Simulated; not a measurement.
# Cd2P3Cl: one candidate structure, part 4 of 4

Where does Cd2P3Cl go from the start given, ScCo3B2 type (P6/mmm, No. 191)?

DFT PBE, scalar-relativistic, plane waves, PAW. Earlier steps stand in the parts before.

## Step 5: Second relaxation, mesh chosen anew

File input.yaml:

```yaml
crystal:
  lattice:
    - [5.1750307005, 0.0, 0.0]
    - [-2.5875153503, 4.481708052, 0.0]
    - [0.0, 0.0, 5.0552785932]
  atoms:
    - { symbol: Cd, position: [0.3333333333, 0.6666666667, 0.0] }
    - { symbol: Cd, position: [0.6666666667, 0.3333333333, 0.0] }
    - { symbol: P, position: [0.5, 0.0, 0.5] }
    - { symbol: P, position: [0.5, 0.5, 0.5] }
    - { symbol: P, position: [0.0, 0.5, 0.5] }
    - { symbol: Cl, position: [0.0, 0.0, 0.0] }
basis:
  ecutwfc: 420
kpoints:
  mp_grid: { grid: [12, 12, 8] }
hamiltonian:
  xc: pbe
scf:
  occupations: { method: gaussian, width: 0.1 }
output:
  forces: true
  stress: true
  eigenvalues: true
relax:
  adjacent_minimum: "off"
  f_tol: 0.01
  max_steps: 80
  cell: { stress_tol: 0.05 }
```

Run with:

```console
> dft run input.yaml --threads 1 --pin off --max-ram 2560MiB --backend cpu --events-out ev --progress --plain --runs-dir out
```

Output:

```text
Warning: RAYON_NUM_THREADS=1 ignored (pool sized by the plan → 1); use --threads N
Engine: dft, aarch64-unknown-linux-gnu
Pseudopotentials: kind: paw
Pseudopotential: Cd, paw, valence charge 20, recommended cutoff 420 eV (normal), Cd.paw
Pseudopotential: P, paw, valence charge 5, recommended cutoff 420 eV (normal), P.paw
Pseudopotential: Cl, paw, valence charge 7, recommended cutoff 420 eV (normal), Cl.paw
Functional definition: PBE
  parameter kappa = 0.804
  parameter beta = 0.06672455060314922
  exchange = pbe_x(kappa = kappa, mu = beta*pi^2/3)
  correlation = pbe_c(beta = beta)
Crystal: 6 atoms, lattice volume = 117.247 Å³
Basis set: ecut = 420 eV, 2303 PW (Γ), exchange–correlation on 72×72×72 points (8 copies of the dense FFT grid, shifted against one another)
Bands: 38, of which v1, the nominal top of the filled ones, is band 31 counted from 1 (30 counted from 0)
Symmetry: 24 space group operations
Space group: P6/mmm (ITA 191), of the structure as read, at distance tolerance 4.9e-5 Å
k-points: 95 of 1152
Non-local potential: Cd, projectors of the file, l = 0: 3, l = 1: 2, l = 2: 2, l = 3: 1
Non-local potential: P, projectors of the file, l = 0: 2, l = 1: 2, l = 2: 2
Non-local potential: Cl, projectors of the file, l = 0: 2, l = 1: 2, l = 2: 2
PAW form: soft (Blöchl's): semilocal exchange-correlation on the pseudo side does not see the compensation charge
PAW one-centre angular grid: Cd, 590 points (default); XC on 64 Gauss nodes
PAW one-centre angular grid: P, 110 points (default); XC on 64 Gauss nodes
PAW one-centre angular grid: Cl, 110 points (default); XC on 64 Gauss nodes
Initial density: superposition of atomic densities (neutral atoms: chi_scale 0, normalization atom), corrected by the library's trained network
Initial wavefunctions: pseudopotential atomic-orbital guess
Functional: x = pbe(κ = 0.804, μ = 0.2195149727645171), c = pbe(β = 0.06672455060314922)
SCF iter   1: F=—  HF=-19854.162632 eV  |F-HF|=—  |Δ(HF+E_count)|=         —  Δρ=3.12e-3  dr2=1.99e-2  ethr=1.77e-3  ⟨swp⟩=7.3  Hψ=15389  notcnv=0
preconditioner: auto → LDOS  [metal: Δε(μ)=0.005 eV  Ē_g=10.080 eV  σ=0.100 eV  W_gap=0.03  n_scr=26 (ndim 8)  ℏωp=23.3 eV  f_vac=0.014  D(μ)=4.12/eV (n_scr^D=28)  β→1.0]
SCF iter   2: F=—  HF=-19854.157523 eV  |F-HF|=—  |Δ(HF+E_count)|=   5.11e-3  Δρ=1.39e-3  dr2=2.20e-3  ethr=3.20e-5  ⟨swp⟩=2.3  Hψ=6635  notcnv=0  defer=4
SCF iter   3: F=—  HF=-19854.157169 eV  |F-HF|=—  |Δ(HF+E_count)|=   3.54e-4  Δρ=3.16e-4  dr2=1.14e-4  ethr=3.55e-6  ⟨swp⟩=2.0  Hψ=5622  notcnv=0  defer=4
SCF iter   4: F=—  HF=-19854.157167 eV  |F-HF|=—  |Δ(HF+E_count)|=   1.68e-6  Δρ=2.03e-4  dr2=3.48e-5  ethr=1.84e-7  ⟨swp⟩=2.4  Hψ=6452  notcnv=0  defer=4
SCF iter   5: F=—  HF=-19854.157176 eV  |F-HF|=—  |Δ(HF+E_count)|=   8.38e-6  Δρ=2.32e-5  dr2=7.38e-7  ethr=5.62e-8  ⟨swp⟩=2.0  Hψ=5952  notcnv=0  defer=4
SCF iter   6: F=-19854.157176 eV  HF=-19854.157176 eV  |F-HF|=3.34e-8  |Δ(HF+E_count)|=   4.36e-7  Δρ=6.36e-6  dr2=4.63e-8  ethr=1.61e-10  ⟨swp⟩=10.9  Hψ=17207  notcnv=0
SCF 1 converged in 6 iterations: F = -19854.157176 eV  dr2 = 4.63e-8
relax step   1: F+E_penalty+E_count = -19854.15717599 eV  Δ(F+E_penalty+E_count) = +0.000e0 eV  max|allowed force component| = 7.401e-17 eV/Å  Δτ_max = 0.0000 Å  P = -0.004 GPa  Ω = 117.247 Å³  (6 SCF iters, dr2 threshold 1.00e-7 eV, accepted)
Crystal: 6 atoms, lattice volume = 117.547 Å³
Basis set: ecut = 420 eV, 2291 PW (Γ), exchange–correlation on 72×72×72 points (8 copies of the dense FFT grid, shifted against one another)
Initial density: handed on by an earlier stage of this run
Initial wavefunctions: those handed on with the density
iter 1 solved again at ethr=5.18e-7 eV; its pass at ethr=3.10e-3 eV (dr2=3.21e-4 eV) is discarded
SCF iter   1: F=—  HF=-19854.160019 eV  |F-HF|=—  |Δ(HF+E_count)|=         —  Δρ=3.43e-4  dr2=2.94e-4  ethr=5.18e-7  ⟨swp⟩=3.2  Hψ=18543  notcnv=0
preconditioner: auto → LDOS  [metal: Δε(μ)=0.011 eV  Ē_g=10.076 eV  σ=0.100 eV  W_gap=0.06  n_scr=26 (ndim 8)  ℏωp=23.2 eV  f_vac=0.012  D(μ)=4.03/eV (n_scr^D=28)  β→1.0]
SCF iter   2: F=—  HF=-19854.159965 eV  |F-HF|=—  |Δ(HF+E_count)|=   5.38e-5  Δρ=1.40e-4  dr2=2.10e-5  ethr=4.75e-7  ⟨swp⟩=2.1  Hψ=5404  notcnv=0
SCF iter   3: F=—  HF=-19854.159961 eV  |F-HF|=—  |Δ(HF+E_count)|=   3.54e-6  Δρ=8.40e-5  dr2=6.13e-6  ethr=3.38e-8  ⟨swp⟩=2.0  Hψ=6545  notcnv=0
SCF iter   4: F=-19854.159959 eV  HF=-19854.159959 eV  |F-HF|=1.42e-7  |Δ(HF+E_count)|=   2.06e-6  Δρ=1.20e-5  dr2=1.98e-7  ethr=9.68e-10  ⟨swp⟩=5.9  Hψ=16314  notcnv=0
SCF 2 converged in 4 iterations: F = -19854.159959 eV  dr2 = 1.98e-7
relax step   2: F+E_penalty+E_count = -19854.15995924 eV  Δ(F+E_penalty+E_count) = -2.783e-3 eV  max|allowed force component| = 1.079e-16 eV/Å  Δτ_max = 0.0000 Å  P = -0.176 GPa  Ω = 117.547 Å³  energy of the carried Pulay correction = -7.546e-5 eV  (4 SCF iters, dr2 threshold 6.00e-7 eV, accepted)
Crystal: 6 atoms, lattice volume = 116.474 Å³
Basis set: ecut = 420 eV, 2267 PW (Γ), exchange–correlation on 72×72×72 points (8 copies of the dense FFT grid, shifted against one another)
iter 1 solved again at ethr=5.88e-6 eV; its pass at ethr=3.10e-3 eV (dr2=3.65e-3 eV) is discarded
SCF iter   1: F=—  HF=-19854.159779 eV  |F-HF|=—  |Δ(HF+E_count)|=         —  Δρ=1.08e-3  dr2=3.61e-3  ethr=5.88e-6  ⟨swp⟩=2.1  Hψ=18300  notcnv=0
preconditioner: auto → LDOS  [metal: Δε(μ)=0.001 eV  Ē_g=10.132 eV  σ=0.100 eV  W_gap=0.01  n_scr=28 (ndim 8)  ℏωp=23.3 eV  f_vac=0.012  D(μ)=3.67/eV (n_scr^D=20)  β→1.0]
SCF iter   2: F=—  HF=-19854.158928 eV  |F-HF|=—  |Δ(HF+E_count)|=   8.50e-4  Δρ=6.05e-4  dr2=5.19e-4  ethr=5.82e-6  ⟨swp⟩=2.0  Hψ=5874  notcnv=0
SCF iter   3: F=—  HF=-19854.158822 eV  |F-HF|=—  |Δ(HF+E_count)|=   1.06e-4  Δρ=2.04e-4  dr2=4.74e-5  ethr=8.37e-7  ⟨swp⟩=2.0  Hψ=5807  notcnv=0
SCF iter   4: F=—  HF=-19854.158821 eV  |F-HF|=—  |Δ(HF+E_count)|=   9.48e-7  Δρ=8.72e-5  dr2=7.77e-6  ethr=7.64e-8  ⟨swp⟩=2.0  Hψ=6446  notcnv=0
SCF iter   5: F=—  HF=-19854.158820 eV  |F-HF|=—  |Δ(HF+E_count)|=   1.12e-6  Δρ=1.55e-5  dr2=4.20e-7  ethr=1.25e-8  ⟨swp⟩=2.1  Hψ=6147  notcnv=0
SCF iter   6: F=-19854.158821 eV  HF=-19854.158821 eV  |F-HF|=1.77e-8  |Δ(HF+E_count)|=   2.79e-7  Δρ=4.19e-6  dr2=2.55e-8  ethr=5.09e-10  ⟨swp⟩=6.9  Hψ=13787  notcnv=0
SCF 3 converged in 6 iterations: F = -19854.158821 eV  dr2 = 2.55e-8
relax step   3: F+E_penalty+E_count = -19854.15882053 eV  Δ(F+E_penalty+E_count) = +1.139e-3 eV  max|allowed force component| = 2.961e-16 eV/Å  Δτ_max = 0.0000 Å  P = +0.471 GPa  Ω = 116.474 Å³  energy of the carried Pulay correction = +1.453e-4 eV  (6 SCF iters, dr2 threshold 3.15e-7 eV, rejected (line search))
Crystal: 6 atoms, lattice volume = 117.297 Å³
iter 1 solved again at ethr=2.92e-6 eV; its pass at ethr=3.10e-3 eV (dr2=1.81e-3 eV) is discarded
SCF iter   1: F=—  HF=-19854.161799 eV  |F-HF|=—  |Δ(HF+E_count)|=         —  Δρ=7.16e-4  dr2=1.77e-3  ethr=2.92e-6  ⟨swp⟩=2.1  Hψ=19763  notcnv=0
preconditioner: auto → LDOS  [metal: Δε(μ)=0.005 eV  Ē_g=10.095 eV  σ=0.100 eV  W_gap=0.03  n_scr=26 (ndim 8)  ℏωp=23.3 eV  f_vac=0.013  D(μ)=3.80/eV (n_scr^D=20)  β→1.0]
SCF iter   2: F=—  HF=-19854.161360 eV  |F-HF|=—  |Δ(HF+E_count)|=   4.40e-4  Δρ=3.60e-4  dr2=1.72e-4  ethr=2.86e-6  ⟨swp⟩=2.0  Hψ=5809  notcnv=0
SCF iter   3: F=—  HF=-19854.161332 eV  |F-HF|=—  |Δ(HF+E_count)|=   2.82e-5  Δρ=1.29e-4  dr2=1.98e-5  ethr=2.78e-7  ⟨swp⟩=2.0  Hψ=5813  notcnv=0
SCF iter   4: F=—  HF=-19854.161351 eV  |F-HF|=—  |Δ(HF+E_count)|=   1.96e-5  Δρ=5.79e-5  dr2=3.46e-6  ethr=3.19e-8  ⟨swp⟩=2.0  Hψ=6412  notcnv=0
SCF iter   5: F=—  HF=-19854.161352 eV  |F-HF|=—  |Δ(HF+E_count)|=   9.04e-7  Δρ=9.78e-6  dr2=1.75e-7  ethr=5.58e-9  ⟨swp⟩=2.1  Hψ=6275  notcnv=0
SCF iter   6: F=—  HF=-19854.161352 eV  |F-HF|=—  |Δ(HF+E_count)|=   1.10e-7  Δρ=2.78e-6  dr2=1.14e-8  ethr=2.83e-10  ⟨swp⟩=2.1  Hψ=5906  notcnv=0
SCF iter   7: F=—  HF=-19854.161352 eV  |F-HF|=—  |Δ(HF+E_count)|=   9.61e-9  Δρ=5.48e-7  dr2=4.09e-10  ethr=1.83e-11  ⟨swp⟩=2.0  Hψ=5822  notcnv=0
SCF iter   8: F=-19854.161352 eV  HF=-19854.161352 eV  |F-HF|=7.28e-12  |Δ(HF+E_count)|=  4.15e-10  Δρ=7.87e-8  dr2=5.60e-12  ethr=1.00e-12  ⟨swp⟩=7.4  Hψ=15228  notcnv=0
the search or the solves at the SCF's close seem to have found levels that the self-consistency loop had missed (the run counts 1). By its estimate they hold under 1e-12 electrons; where the run keeps them, the occupations were computed again with them
SCF 4 converged in 8 iterations: F = -19854.161352 eV  dr2 = 5.60e-12
relax step   4: F+E_penalty+E_count = -19854.16135232 eV  Δ(F+E_penalty+E_count) = -1.393e-3 eV  max|allowed force component| = 3.886e-16 eV/Å  Δτ_max = 0.0000 Å  P = -0.030 GPa  Ω = 117.297 Å³  energy of the carried Pulay correction = -2.792e-5 eV  (8 SCF iters, accepted)
Crystal: 6 atoms, lattice volume = 117.248 Å³
iter 1 solved again at ethr=1.85e-8 eV; its pass at ethr=3.10e-3 eV (dr2=1.15e-5 eV) is discarded
SCF iter   1: F=—  HF=-19854.161381 eV  |F-HF|=—  |Δ(HF+E_count)|=         —  Δρ=5.84e-5  dr2=1.01e-5  ethr=1.85e-8  ⟨swp⟩=3.0  Hψ=17137  notcnv=0
preconditioner: auto → LDOS  [metal: Δε(μ)=0.006 eV  Ē_g=10.093 eV  σ=0.100 eV  W_gap=0.04  n_scr=26 (ndim 8)  ℏωp=23.3 eV  f_vac=0.012  D(μ)=3.81/eV (n_scr^D=20)  β→1.0]
SCF iter   2: F=—  HF=-19854.161390 eV  |F-HF|=—  |Δ(HF+E_count)|=   8.48e-6  Δρ=3.00e-5  dr2=1.18e-6  ethr=1.63e-8  ⟨swp⟩=2.0  Hψ=5793  notcnv=0
SCF iter   3: F=—  HF=-19854.161385 eV  |F-HF|=—  |Δ(HF+E_count)|=   4.81e-6  Δρ=1.12e-5  dr2=1.35e-7  ethr=1.90e-9  ⟨swp⟩=2.0  Hψ=5777  notcnv=0
SCF iter   4: F=—  HF=-19854.161385 eV  |F-HF|=—  |Δ(HF+E_count)|=   2.08e-8  Δρ=4.53e-6  dr2=2.09e-8  ethr=2.18e-10  ⟨swp⟩=2.0  Hψ=6356  notcnv=0
SCF iter   5: F=-19854.161385 eV  HF=-19854.161385 eV  |F-HF|=5.64e-10  |Δ(HF+E_count)|=   2.95e-9  Δρ=7.87e-7  dr2=1.16e-9  ethr=1.19e-11  ⟨swp⟩=5.9  Hψ=13985  notcnv=0
SCF 5 converged in 5 iterations: F = -19854.161385 eV  dr2 = 1.16e-9
relax step   5: F+E_penalty+E_count = -19854.16138470 eV  Δ(F+E_penalty+E_count) = -3.239e-5 eV  max|allowed force component| = 6.825e-17 eV/Å  Δτ_max = 0.0000 Å  P = -0.000 GPa  Ω = 117.248 Å³  energy of the carried Pulay correction = -1.813e-5 eV  (5 SCF iters, dr2 threshold 7.37e-9 eV, accepted)
Initial wavefunctions: pseudopotential atomic-orbital guess (no wavefunctions were taken with the density)
iter 1 solved again at ethr=1.73e-7 eV; its pass at ethr=3.10e-3 eV (dr2=1.07e-4 eV) is discarded
SCF iter   1: F=—  HF=-19854.161405 eV  |F-HF|=—  |Δ(HF+E_count)|=         —  Δρ=1.99e-5  dr2=6.60e-8  ethr=1.73e-7  ⟨swp⟩=4.0  Hψ=25127  notcnv=0
SCF iter   2: F=—  HF=-19854.161414 eV  |F-HF|=—  |Δ(HF+E_count)|=   8.91e-6  Δρ=1.93e-6  dr2=2.54e-9  ethr=1.06e-10  ⟨swp⟩=3.0  Hψ=7353  notcnv=0
SCF iter   3: F=—  HF=-19854.161414 eV  |F-HF|=—  |Δ(HF+E_count)|=  7.17e-10  Δρ=4.44e-7  dr2=2.15e-10  ethr=4.09e-12  ⟨swp⟩=2.0  Hψ=6389  notcnv=0
SCF iter   4: F=—  HF=-19854.161414 eV  |F-HF|=—  |Δ(HF+E_count)|=  5.46e-11  Δρ=2.69e-7  dr2=6.50e-11  ethr=1.00e-12  ⟨swp⟩=7.9  Hψ=15271  notcnv=0
SCF iter   5: F=-19854.161414 eV  HF=-19854.161414 eV  |F-HF|=7.28e-12  |Δ(HF+E_count)|=  1.46e-11  Δρ=7.35e-8  dr2=6.04e-12  ethr=1.00e-12  ⟨swp⟩=4.0  Hψ=11740  notcnv=0
SCF 6 converged in 5 iterations: F = -19854.161414 eV  dr2 = 6.04e-12
relax step   6: F+E_penalty+E_count = -19854.16141357 eV  Δ(F+E_penalty+E_count) = -2.887e-5 eV  max|allowed force component| = 9.252e-17 eV/Å  Δτ_max = 0.0000 Å  P = -0.000 GPa  Ω = 117.248 Å³  stress off target by 6.28e-4 GPa  SCF on the basis re-selected at this cell (its energy is not comparable with the rows above)  (5 SCF iters)
basis re-selected at this cell: Δ(F+E_penalty+E_count) = -2.887e-5 eV, ΔP = -0.000 GPa vs the last step (what re-selecting the basis moved, of the pressure what is left beyond the Pulay correction that the steps carried, after the strain that the cell walked since its last selection, with what the two solves' SCF thresholds leave and, on support functions, any second-order correction that the steps lacked; it is no measure of the basis error at this ecutwfc). This SCF's stress stands 6.28e-4 GPa from its target on what of the cell is left free (relax.cell.stress_tol is 5.00e-2 GPa) and its largest allowed force component is 9.25e-17 eV/Å (relax.f_tol is 1.00e-2 eV/Å): within both
SCF converged after 5 iterations
Free energy (F): -19854.161414 eV
Harris-Foulkes:  -19854.161414 eV  (|F-HF|=7.28e-12)
Internal energy: -19854.142350 eV  (E = F + TS)
E sigma→0 (E₀):  -19854.151882 eV
Entropy (-TS):   -0.019063 eV (-3.177 meV/atom)
Fermi energy:    9.792734 eV
--- Per-component energies (eV) ---
  E_band       = -893.324347
  E_kinetic    = 1375.545418
  E_local      = -8440.858082  (includes V_loc(G=0)·N_el)
  E_nonlocal   = 196.282805
  E_hartree    = 3909.698385
  E_xc         = -642.309646
  E_vxc        = -744.270748  (∫ρ·V_xc dr)
  E_paw        = -10533.283996  (= ΣΔE_a)
  E_vpaw       = -1099.420733  (= ΣTr[D̂ρ^β])
  E_aug_tail   = 0.000127  (compensation charges beyond the density's cutoff)
  E_ewald      = -5719.217361
  E_smearing   = -0.019063  (= −TS)
  E_closure    = 0.000000  (closes the sum)
  Σ components = -19854.161414   (vs F -19854.161414, Δ=0.00e0)
--- Forces (eV/Å), atoms counted from 1 ---
  atom   1  Cd     0.00000000     0.00000000     0.00000000
  atom   2  Cd    -0.00000000    -0.00000000    -0.00000000
  atom   3  P      0.00000000    -0.00000000     0.00000000
  atom   4  P     -0.00000000     0.00000000     0.00000000
  atom   5  P      0.00000000     0.00000000     0.00000000
  atom   6  Cl     0.00000000    -0.00000000     0.00000000
  max |Σ_I F_I| component: 1.85e-17 eV/Å
--- Stress (GPa, compression-positive) ---
       -0.000296      -0.000000       0.000000
        0.000000      -0.000296      -0.000000
        0.000000      -0.000000      -0.000628
  P = ⅓ Tr σ = -0.0004 GPa (-0.004 kbar)
--- Band table (eV; the first three rows and the last of 95) ---
  k-point 0: bands = ["-92.9695", "-92.9662", "-54.0519", "-54.0519", "-54.0263", "-54.0263", "-54.0209", "-54.0165", "-5.6817", "-3.4796", "0.8046", "0.8092", "0.8092", "0.8191", "0.8191", "0.9654", "0.9654", "1.0496", "1.2917", "1.2917", "2.0314", "2.0314", "3.5848", "4.4119", "5.5469", "5.5469", "6.6520", "7.2149", "7.2149", "7.5344", "10.3243", "10.3243", "12.3299", "12.3299", "12.3903", "13.3131", "13.4728", "14.9594"]
  k-point 1: bands = ["-92.9695", "-92.9662", "-54.0519", "-54.0519", "-54.0263", "-54.0263", "-54.0209", "-54.0165", "-5.6695", "-3.4711", "0.6859", "0.6859", "0.8568", "0.8766", "0.8766", "0.9677", "0.9677", "1.0144", "1.2863", "1.2863", "2.1452", "2.1452", "3.5056", "4.1314", "5.5998", "5.5998", "6.7039", "7.1386", "7.1386", "7.9800", "9.8823", "9.8823", "11.7180", "12.8756", "12.8756", "13.6132", "14.2941", "14.9647"]
  k-point 2: bands = ["-92.9695", "-92.9662", "-54.0519", "-54.0519", "-54.0263", "-54.0263", "-54.0209", "-54.0165", "-5.6396", "-3.4499", "0.5340", "0.5340", "0.8984", "0.8984", "0.9212", "0.9736", "0.9736", "0.9971", "1.2730", "1.2730", "2.3987", "2.3987", "3.2998", "3.6686", "5.7521", "5.7521", "6.6624", "6.9309", "6.9309", "9.1543", "9.1686", "9.1686", "11.0300", "13.8822", "13.8822", "13.9594", "14.9774", "15.7714"]
  k-point 94: bands = ["-92.9679", "-92.9679", "-54.0540", "-54.0391", "-54.0391", "-54.0241", "-54.0187", "-54.0187", "-5.5181", "-1.8951", "-1.8951", "0.0194", "0.6424", "0.7983", "0.7983", "1.1566", "1.1566", "1.1728", "1.1728", "1.3520", "1.6453", "2.2137", "3.4552", "3.4552", "6.3819", "7.1617", "7.1617", "7.7721", "7.7721", "8.1404", "9.1231", "12.0918", "12.0918", "12.3014", "13.0441", "13.0441", "14.8381", "14.9531"]
--- Relaxed structure (5 steps of the walk, 4 accepted, 1 SCFs on fresh bases) ---
  F+E_penalty+E_count = -19854.16141357 eV   max|allowed force component| = 9.252e-17 eV/Å   (the final SCF, on the basis selected at the relaxed cell)
  cell:  # Å, volume = 117.2484 Å³
    - [5.145552012497687, 2.870304073851669e-11, 3.102093811188735e-30]
    - [-2.5727760062737013, 4.456178759302788, 4.815828418571755e-19]
    - [1.292481621903437e-34, 5.432159799465566e-19, 5.113432260976521]
  atoms:
    - { symbol: Cd, position: [0.3333333333333334, 0.6666666666666669, 7.222237291452134e-35] }
    - { symbol: Cd, position: [0.6666666666666669, 0.33333333333333337, -6.018531076210112e-35] }
    - { symbol: P, position: [0.5, -2.6190260294241583e-28, 0.5] }
    - { symbol: P, position: [0.5000000000000001, 0.5000000000000001, 0.5] }
    - { symbol: P, position: [-3.047543698825085e-20, 0.5, 0.5] }
    - { symbol: Cl, position: [-2.469385573977195e-35, -2.0442076197298361e-35, -2.897817305224548e-70] }
```

Run time: 1.8 min. Hardware: 1 thread of Arm Neoverse V2, shared host; peak memory 0.58 GiB.

Relaxation path:

| step | E - E(step 1) (eV/cell) | largest force component (eV/Å) | pressure (GPa) | volume (Å³) |
| --- | --- | --- | --- | --- |
| 1 | 0.0000 | 0.0000 | 0.00 | 117.25 |
| 2 | -0.0028 | 0.0000 | -0.18 | 117.55 |
| 3 | -0.0016 | 0.0000 | 0.47 | 116.47 |
| 4 | -0.0042 | 0.0000 | -0.03 | 117.30 |
| 5 | -0.0042 | 0.0000 | 0.00 | 117.25 |
| 6 | -0.0042 | 0.0000 | 0.00 | 117.25 |

Step 1 is the start. Step 6 repeats the geometry before it on a plane-wave basis chosen anew for that cell, so its energy need not be comparable with the rows above. Step 3 was tried and not accepted.

|  | before | after | change |
| --- | --- | --- | --- |
| a (Å) | 5.175 | 5.146 | -0.6 % |
| b (Å) | 5.175 | 5.146 | -0.6 % |
| c (Å) | 5.055 | 5.113 | +1.2 % |
| volume (Å³/atom) | 19.54 | 19.54 | 0.0 % |
| shortest distance (Å) | 2.588 | 2.573 | -0.6 % |
| space group (0.01 Å) | P6/mmm | P6/mmm | same |

The run keeps the 24 symmetry operations of the start, so it could not have lowered the symmetry.

## Step 6: Changing settings: xc pbesol, ecutwfc left out

File input.yaml:

```yaml
crystal:
  lattice:
    - [5.1455520125, 0.0, 0.0]
    - [-2.5727760063, 4.4561787593, 0.0]
    - [0.0, 0.0, 5.113432261]
  atoms:
    - { symbol: Cd, position: [0.3333333333, 0.6666666667, 0.0] }
    - { symbol: Cd, position: [0.6666666667, 0.3333333333, 0.0] }
    - { symbol: P, position: [0.5, 0.0, 0.5] }
    - { symbol: P, position: [0.5, 0.5, 0.5] }
    - { symbol: P, position: [0.0, 0.5, 0.5] }
    - { symbol: Cl, position: [0.0, 0.0, 0.0] }
kpoints:
  mp_grid: { grid: [12, 12, 8] }
hamiltonian:
  xc: pbesol
scf:
  occupations: { method: gaussian, width: 0.1 }
output:
  forces: true
  eigenvalues: true
  stress: true
```

Run with:

```console
> dft run input.yaml --threads 1 --pin off --max-ram 2560MiB --backend cpu --events-out ev --progress --plain --runs-dir out
```

Output (excerpt; [...] marks lines left out):

```text
Warning: RAYON_NUM_THREADS=1 ignored (pool sized by the plan → 1); use --threads N
[...]
[... 4 set-up lines as earlier in the session ...]
Functional definition: PBEsol
[...]
Crystal: 6 atoms, lattice volume = 117.248 Å³
[...]
  atom   3  P      0.00000000     0.00000000     0.00000000
  atom   4  P      0.00000000     0.00000000     0.00000000
  atom   5  P      0.00000000     0.00000000     0.00000000
  atom   6  Cl     0.00000000     0.00000000     0.00000000
[...]
--- Stress (GPa, compression-positive) ---
       -3.806838      -0.000000       0.000000
       -0.000000      -3.806838       0.000000
        0.000000       0.000000      -3.675239
  P = ⅓ Tr σ = -3.7630 GPa (-37.630 kbar)
--- Band table (eV; the first three rows and the last of 95) ---
[...]
```

It took 17 s on 1 thread of Arm Neoverse V2, shared host; peak memory 0.56 GiB.

```csv
run,ending,energy change,pressure (GPa),gap (eV),force (eV/Å),cycles,time
step 5,converged,-,0.0,0.00,0.00,-,1.8 min
variant,converged,not comparable,-3.8,0.00,0.00,7,17 s
```

After a change of functional the difference of the totals has no physical meaning; the pressure goes from 0.0 to -3.8 GPa. At this fixed cell a lower pressure means that this functional prefers a smaller volume than the reference.

## Step 7: Results

This closing draws on all 4 parts. Changes of volume or cell count from the first structure of part 1.

Formation energies count from the elements, computed with the same settings in runs not shown here.

| quantity | value |
| --- | --- |
| cell | a = 5.146 Å, b = 5.146 Å, c = 5.113 Å, α = 90.00°, β = 90.00°, γ = 120.00° |
| space group | P6/mmm (No. 191) |
| volume | 19.54 Å³/atom |
| gap on the mesh | none (metal) |
| formation energy from the elements | +0.203 eV/atom |

In words: The space group stayed P6/mmm, and from the first guess the volume went from 22.47 to 19.54 Å³/atom. The formation energy of +0.20 eV/atom is positive, so the elements lie lower than this structure; another structure of the compound can lie lower. Spin polarisation is off in the runs that give these values; a magnetic solution could lie lower.
